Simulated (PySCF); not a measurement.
# SmCl7 (-4): ligand-field states

Wanted: ligand-field states for SmCl7 (-4).

Computed with PySCF 2.14.0 and routines of our own; the level stands in each step. Atoms count from 0.

## 1. The starting structure

8 atoms, charge -4, states of the metal's open shell are computed; geometry from: model geometry, bond lengths from ionic radii.

## 2. Ligand-field states: state-averaged CASSCF in water

What the job is given:

```
{"job": {"kind": "lf", "basis": {"metal": "x2c-TZVPall", "ligand": "x2c-SVPall"}, "nevpt": false, "solvent": "water", "roots": {"6": 21, "4": 128, "2": 130}}, "charge": -4, "metal": "Sm", "open_shell": "f5"}
Sm     0.000000     0.000000     0.000000
Cl     0.000000     0.000000     2.728000
Cl     0.000000     0.000000    -2.728000
Cl     2.728000     0.000000     0.000000
Cl     0.842998     2.594482     0.000000
Cl    -2.206998     1.603478     0.000000
Cl    -2.206998    -1.603478     0.000000
Cl     0.842998    -2.594482     0.000000
```

Method: state-averaged CASSCF of the metal f shell, state-interaction spin-orbit coupling.

Command:

```bash
$ OMP_NUM_THREADS=1 python lf_run.py task.json out
```

The driver reads the jobs from task.json and runs them one after another.

The log of the run:

```text
basis functions 230, electrons 185, active (5e, 7o)
stage 1: DIIS on the effective Fock matrix, level shift 0.30
cycle   1  E = -13636.6378707722  dE = -1.364e+04  max|g| = 4.263e+00
cycle   2  E = -13639.9133686908  dE = -3.275e+00  max|g| = 4.325e+00
cycle   3  E = -13639.4021476981  dE =  5.112e-01  max|g| = 3.709e+00
cycle   4  E = -13649.0378829956  dE = -9.636e+00  max|g| = 2.777e-01
cycle   5  E = -13647.1454369387  dE =  1.892e+00  max|g| = 2.205e+00
cycle   6  E = -13640.7288298525  dE =  6.417e+00  max|g| = 4.368e+00
cycle   7  E = -13629.6995368338  dE =  1.103e+01  max|g| = 6.176e+00
cycle   8  E = -13621.2999121972  dE =  8.400e+00  max|g| = 8.300e+00
cycle   9  E = -13631.0550184523  dE = -9.755e+00  max|g| = 6.630e+00
cycle  10  E = -13636.6054614880  dE = -5.550e+00  max|g| = 5.550e+00
cycle  11  E = -13638.7192735130  dE = -2.114e+00  max|g| = 4.885e+00
cycle  12  E = -13639.5326717987  dE = -8.134e-01  max|g| = 4.695e+00
cycle  13  E = -13640.0117367527  dE = -4.791e-01  max|g| = 4.560e+00
cycle  14  E = -13638.9317783794  dE =  1.080e+00  max|g| = 4.832e+00
cycle  15  E = -13639.7820199489  dE = -8.502e-01  max|g| = 4.639e+00
stage 2: quasi-Newton rotations from the point of smallest gradient
cycle  17  E = -13649.3327115870  dE = -2.948e-01  max|g| = 2.146e-01
cycle  18  E = -13649.3527107627  dE = -2.000e-02  max|g| = 8.457e-02
cycle  19  E = -13649.3547496985  dE = -2.039e-03  max|g| = 1.010e-02
cycle  20  E = -13649.3549603088  dE = -2.106e-04  max|g| = 4.321e-03
cycle  21  E = -13649.3549832245  dE = -2.292e-05  max|g| = 7.239e-04
cycle  22  E = -13649.3549844221  dE = -1.198e-06  max|g| = 1.353e-04
cycle  23  E = -13649.3549844799  dE = -5.784e-08  max|g| = 5.718e-05
cycle  24  E = -13649.3549844830  dE = -3.072e-09  max|g| = 2.698e-05
cycle  25  E = -13649.3549844835  dE = -5.348e-10  max|g| = 3.475e-06
converged average energy = -13649.3549844835

 mult deg   label        CASSCF/cm-1   NEVPT2/cm-1
   6   2   6E1''               0.0
   6   2   6E2'               47.2
   6   1   6A2'               81.6
   6   1   6A1'               83.0
   6   2   6E2''             234.5
   6   2   6E1'              405.0
   6   1   6A2''             471.5
   6   2   6E1'             6685.3
   6   1   6A2''            6689.4
   6   2   6E2''            6727.6
   6   2   6E2'             6863.2
   4   1   4A2'            21822.0
   4   2   4E1''           21823.5
   4   1   4A1'            21823.5
   4   2   4E2'            21883.9
   4   2   4E2''           21993.4
   4   2   4E1''           22008.7
   4   2   4E1'            22115.0
   4   1   4A1''           22175.8
   4   2   4E1''           22193.0
   4   1   4A1'            22211.2
   4   1   4A2'            22213.9
   4   2   4E2''           22227.7
   4   2   4E2'            22235.8
   4   2   4E2'            22240.8
   4   2   4E1''           22257.4
   4   1   4A2''           22260.5
   4   2   4E1'            22262.7
   4   2   4E2'            22312.0
   4   2   4E2''           22339.2
   4   2   4E1'            22352.7
   4   1   4A2''           22353.7
   4   2   4E2''           22397.0
   4   2   4E1'            22715.2
   4   2   4E1''           23081.6
   4   2   4E2'            23263.8
   4   2   4E2''           23266.5
   4   2   4E1'            23283.7
   4   1   4A1''           23286.0
   4   2   4E2'            26093.2
   4   2   4E1''           26184.1
   4   2   4E1''           26189.6
   4   2   4E2'            26193.3
   4   1   4A2'            26194.2
   4   1   4A1'            26196.3
   4   2   4E2''           26212.5
   4   2   4E1'            26235.3
   4   1   4A2''           26245.4
   4   1   4A1''           27439.0
   4   2   4E1'            27446.8
   4   2   4E2''           27451.7
   4   2   4E2''           27466.8
   4   2   4E2'            27491.1
   4   2   4E2'            27500.6
   4   2   4E1''           27514.0
   4   1   4A2'            27526.6
   4   2   4E1''           27529.2
   4   1   4A1'            27533.0
   4   2   4E1'            29057.9
   4   2   4E2''           29162.2

spin-orbit levels / cm-1
      0.00  x2  6E1'' 0.28 6A2' 0.26 6A1' 0.26
     72.53  x2  6E1'' 0.35 6E2' 0.32 6E2'' 0.19
    252.20  x2  6E1' 0.33 6E2'' 0.29 6E2' 0.18
   1035.01  x2  6E1'' 0.35 6A2' 0.21 6A1' 0.21
   1148.91  x2  6E2' 0.25 6E2'' 0.23 6A2' 0.16
   1221.44  x2  6E2'' 0.32 6E2' 0.30 6E1' 0.25
   1237.34  x2  6E1'' 0.33 6E1' 0.33 6A2'' 0.21
   2263.16  x2  6E1'' 0.39 6A2' 0.20 6A1' 0.20
   2363.69  x2  6E2' 0.26 6E2'' 0.25 6A2' 0.19
   2446.31  x2  6E1'' 0.30 6E1' 0.28 6A2'' 0.17
   2451.80  x2  6E2'' 0.35 6E2' 0.30 6E1' 0.25
   2463.76  x2  6E1' 0.28 6E1'' 0.21 6A2'' 0.19
   3638.99  x2  6E1'' 0.41 6A2' 0.24 6A1' 0.23
   3700.27  x2  6E2' 0.34 6A1' 0.21 6A2' 0.21
   3781.91  x2  6E1'' 0.31 6E1' 0.29 6E2'' 0.20
   3830.88  x2  6A2'' 0.36 6E1'' 0.26 6E2' 0.14
   3850.54  x2  6E1' 0.59 6E2' 0.31 6E1'' 0.07
   3858.07  x2  6E2'' 0.52 6A2'' 0.17 6E2' 0.16
   5130.13  x2  6E1'' 0.35 6A1' 0.32 6A2' 0.32
   5132.55  x2  6E2' 0.44 6A2' 0.21 6A1' 0.21
   5193.99  x2  6E2'' 0.44 6E1'' 0.39 6A1' 0.07
   5260.16  x2  6E1' 0.41 6E1'' 0.26 6E2' 0.26
   5321.13  x2  6A2'' 0.32 6E2' 0.32 6E1' 0.14
   5368.27  x2  6E2'' 0.31 6A2'' 0.27 6E1' 0.22
   5393.78  x2  6E1' 0.52 6E2'' 0.38 6E2' 0.04
   6649.00  x2  6E1'' 0.45 6E2' 0.42 6A1' 0.05
   6652.58  x2  6E1'' 0.62 6A1' 0.17 6A2' 0.17
   6708.44  x2  6A1' 0.48 6A2' 0.48 4E1'' 0.03
   6709.50  x2  6E2' 0.46 6E2'' 0.30 6E1'' 0.19
   6808.84  x2  6E2'' 0.45 6E2' 0.27 6E1' 0.20
```

Wall time 70 s (1 thread of Arm Neoverse V1, shared host); peak memory 0.78 GiB.

Key values:

```csv
quantity,value
spin-orbit constant ζ,1208 cm⁻¹
```

Powder susceptibility:

```csv
T (K),χT (cm³ K/mol),μ(eff)
2,0.060,0.69
5,0.063,0.71
10,0.069,0.74
20,0.080,0.80
30,0.089,0.85
50,0.106,0.92
75,0.126,1.00
100,0.146,1.08
150,0.186,1.22
200,0.226,1.34
250,0.267,1.46
300,0.311,1.58
```

## 3. Ligand-field states: state-averaged CASSCF (basis x2c-QZVPall on the metal, x2c-SVPall on the rest) in water

What the job is given:

```
{"job": {"kind": "lf", "basis": {"metal": "x2c-QZVPall", "ligand": "x2c-SVPall"}, "nevpt": false, "solvent": "water", "roots": {"6": 21, "4": 128, "2": 130}}, "charge": -4, "metal": "Sm", "open_shell": "f5"}
Sm     0.000000     0.000000     0.000000
Cl     0.000000     0.000000     2.728000
Cl     0.000000     0.000000    -2.728000
Cl     2.728000     0.000000     0.000000
Cl     0.842998     2.594482     0.000000
Cl    -2.206998     1.603478     0.000000
Cl    -2.206998    -1.603478     0.000000
Cl     0.842998    -2.594482     0.000000
```

Method: state-averaged CASSCF of the metal f shell, state-interaction spin-orbit coupling.

The log of the run:

```text
basis functions 286, electrons 185, active (5e, 7o)
stage 1: DIIS on the effective Fock matrix, level shift 0.30
cycle   1  E = -13634.3270363702  dE = -1.363e+04  max|g| = 4.195e+00
cycle   2  E = -13616.1211590718  dE =  1.821e+01  max|g| = 6.609e+00
cycle   3  E = -13446.5017162402  dE =  1.696e+02  max|g| = 9.346e+00
cycle   4  E = -13647.9112007823  dE = -2.014e+02  max|g| = 1.531e+00
cycle   5  E = -13648.7293680511  dE = -8.182e-01  max|g| = 9.833e-01
cycle   6  E = -13649.3390108163  dE = -6.096e-01  max|g| = 4.323e-01
cycle   7  E = -13649.4093011668  dE = -7.029e-02  max|g| = 1.531e-01
cycle   8  E = -13649.4227770286  dE = -1.348e-02  max|g| = 7.998e-02
cycle   9  E = -13649.2313276469  dE =  1.914e-01  max|g| = 4.498e-01
cycle  10  E = -13647.5528337112  dE =  1.678e+00  max|g| = 1.882e+00
cycle  11  E = -13641.2882169573  dE =  6.265e+00  max|g| = 4.479e+00
cycle  12  E = -13632.1140408364  dE =  9.174e+00  max|g| = 6.262e+00
cycle  13  E = -13625.4891217885  dE =  6.625e+00  max|g| = 7.464e+00
cycle  14  E = -13621.2662047061  dE =  4.223e+00  max|g| = 6.997e+00
cycle  15  E = -13618.8073866103  dE =  2.459e+00  max|g| = 5.614e+00
stage 2: quasi-Newton rotations from the point of smallest gradient
cycle  17  E = -13649.4392056643  dE = -1.643e-02  max|g| = 5.751e-02
cycle  18  E = -13649.4410029797  dE = -1.797e-03  max|g| = 2.557e-02
cycle  19  E = -13649.4412647003  dE = -2.617e-04  max|g| = 1.711e-03
cycle  20  E = -13649.4412715768  dE = -6.876e-06  max|g| = 4.456e-04
cycle  21  E = -13649.4412724798  dE = -9.030e-07  max|g| = 1.130e-04
cycle  22  E = -13649.4412725550  dE = -7.519e-08  max|g| = 2.076e-05
cycle  23  E = -13649.4412725579  dE = -2.899e-09  max|g| = 5.187e-06
converged average energy = -13649.4412725579

 mult deg   label        CASSCF/cm-1   NEVPT2/cm-1
   6   2   6E1''               0.0
   6   2   6E2'               39.7
   6   1   6A2'               82.4
   6   1   6A1'               83.8
   6   2   6E2''             220.0
   6   2   6E1'              386.8
   6   1   6A2''             452.6
   6   2   6E1'             6677.7
   6   1   6A2''            6683.4
   6   2   6E2''            6719.5
   6   2   6E2'             6847.2
   4   2   4E1''           21815.7
   4   1   4A2'            21816.3
   4   1   4A1'            21817.8
   4   2   4E2'            21873.8
   4   2   4E2''           21982.5
   4   2   4E1''           22002.9
   4   2   4E1'            22101.7
   4   1   4A1''           22160.0
   4   2   4E1''           22185.1
   4   1   4A1'            22204.4
   4   1   4A2'            22207.2
   4   2   4E2''           22217.7
   4   2   4E2'            22224.5
   4   2   4E2'            22231.8
   4   1   4A2''           22246.7
   4   2   4E1'            22250.2
   4   2   4E1''           22250.9
   4   2   4E2'            22305.1
   4   2   4E2''           22332.0
   4   2   4E1'            22345.2
   4   1   4A2''           22346.0
   4   2   4E2''           22381.0
   4   2   4E1'            22693.9
   4   2   4E1''           23077.4
   4   2   4E2'            23252.5
   4   2   4E2''           23254.0
   4   2   4E1'            23269.2
   4   1   4A1''           23270.9
   4   2   4E2'            26085.5
   4   2   4E1''           26177.1
   4   2   4E1''           26180.0
   4   2   4E2'            26181.9
   4   1   4A2'            26186.0
   4   1   4A1'            26188.2
   4   2   4E2''           26199.9
   4   2   4E1'            26222.1
   4   1   4A2''           26232.0
   4   1   4A1''           27428.4
   4   2   4E1'            27436.1
   4   2   4E2''           27440.9
   4   2   4E2''           27455.7
   4   2   4E2'            27479.3
   4   2   4E2'            27487.9
   4   2   4E1''           27501.2
   4   1   4A2'            27513.2
   4   2   4E1''           27515.8
   4   1   4A1'            27519.6
   4   2   4E1'            29049.1
   4   2   4E2''           29150.2

spin-orbit levels / cm-1
      0.00  x2  6E1'' 0.28 6A2' 0.26 6A1' 0.26
     65.96  x2  6E1'' 0.34 6E2' 0.32 6E2'' 0.19
    238.05  x2  6E1' 0.33 6E2'' 0.29 6E2' 0.18
   1032.84  x2  6E1'' 0.35 6A2' 0.21 6A1' 0.21
   1140.64  x2  6E2' 0.25 6E2'' 0.23 6A2' 0.16
   1207.19  x2  6E2'' 0.32 6E2' 0.30 6E1' 0.25
   1225.10  x2  6E1'' 0.34 6E1' 0.32 6A2'' 0.21
   2259.56  x2  6E1'' 0.39 6A2' 0.20 6A1' 0.20
   2354.54  x2  6E2' 0.26 6E2'' 0.25 6A2' 0.19
   2433.91  x2  6E1'' 0.30 6E1' 0.28 6A2'' 0.17
   2435.92  x2  6E2'' 0.35 6E2' 0.30 6E1' 0.25
   2449.15  x2  6E1' 0.28 6E1'' 0.21 6A2'' 0.19
   3634.42  x2  6E1'' 0.41 6A2' 0.24 6A1' 0.23
   3690.84  x2  6E2' 0.34 6A1' 0.21 6E2'' 0.21
   3769.21  x2  6E1'' 0.31 6E1' 0.30 6E2'' 0.20
   3815.65  x2  6A2'' 0.36 6E1'' 0.26 6E2'' 0.14
   3833.08  x2  6E1' 0.59 6E2' 0.31 6E1'' 0.07
   3839.40  x2  6E2'' 0.52 6A2'' 0.17 6E2' 0.16
   5123.58  x2  6E2' 0.44 6A2' 0.21 6A1' 0.21
   5124.71  x2  6E1'' 0.35 6A1' 0.32 6A2' 0.32
   5181.60  x2  6E2'' 0.44 6E1'' 0.39 6A1' 0.07
   5244.48  x2  6E1' 0.40 6E1'' 0.26 6E2' 0.26
   5302.46  x2  6A2'' 0.32 6E2' 0.32 6E1' 0.14
   5347.38  x2  6E2'' 0.31 6A2'' 0.27 6E1' 0.22
   5371.72  x2  6E1' 0.52 6E2'' 0.38 6E2' 0.04
   6638.30  x2  6E1'' 0.45 6E2' 0.42 6A1' 0.05
   6645.23  x2  6E1'' 0.62 6A1' 0.17 6A2' 0.17
   6693.99  x2  6E2' 0.46 6E2'' 0.30 6E1'' 0.19
   6701.50  x2  6A1' 0.48 6A2' 0.48 4E1'' 0.03
   6788.97  x2  6E2'' 0.45 6E2' 0.27 6E1' 0.19
```

Run time: 2 min. Hardware: 1 thread of Arm Neoverse V1, shared host; peak memory 1.1 GiB.

From this job:

```csv
quantity,value
spin-orbit constant ζ,1206 cm⁻¹
```

Powder susceptibility:

```csv
T (K),χT (cm³ K/mol),μ(eff)
2,0.061,0.70
20,0.081,0.81
100,0.146,1.08
300,0.311,1.58
```

## 4. The runs side by side

From the CASSCF states (cm⁻¹; the spread is that of the fitted one-electron ligand-field levels):

```csv
step,setting,ground state,next state,orbital spread,ζ,"μ(eff), 300 K"
2,as given,6E1'',6E2' at 47,585,1208,1.58
3,"basis x2c-QZVPall on the metal, x2c-SVPall on the rest",6E1'',6E2' at 40,566,1206,1.58
```

## 5. What came out

| quantity | value |
| --- | --- |
| spin-orbit constant ζ (step 2, state-averaged CASSCF in water) | 1208 cm⁻¹ |
| ground multiplicity, μ(eff) at 300 K (step 2, 7 donors at 2.73 Å) | 6, 1.58 μB |
| ground multiplicity, μ(eff) at 300 K (step 3, 7 donors at 2.73 Å) | 6, 1.58 μB |

In words: In step 2, χT goes from 0.06 at 2 K to 0.31 cm³ K/mol at 300 K, as higher levels fill or mix in.
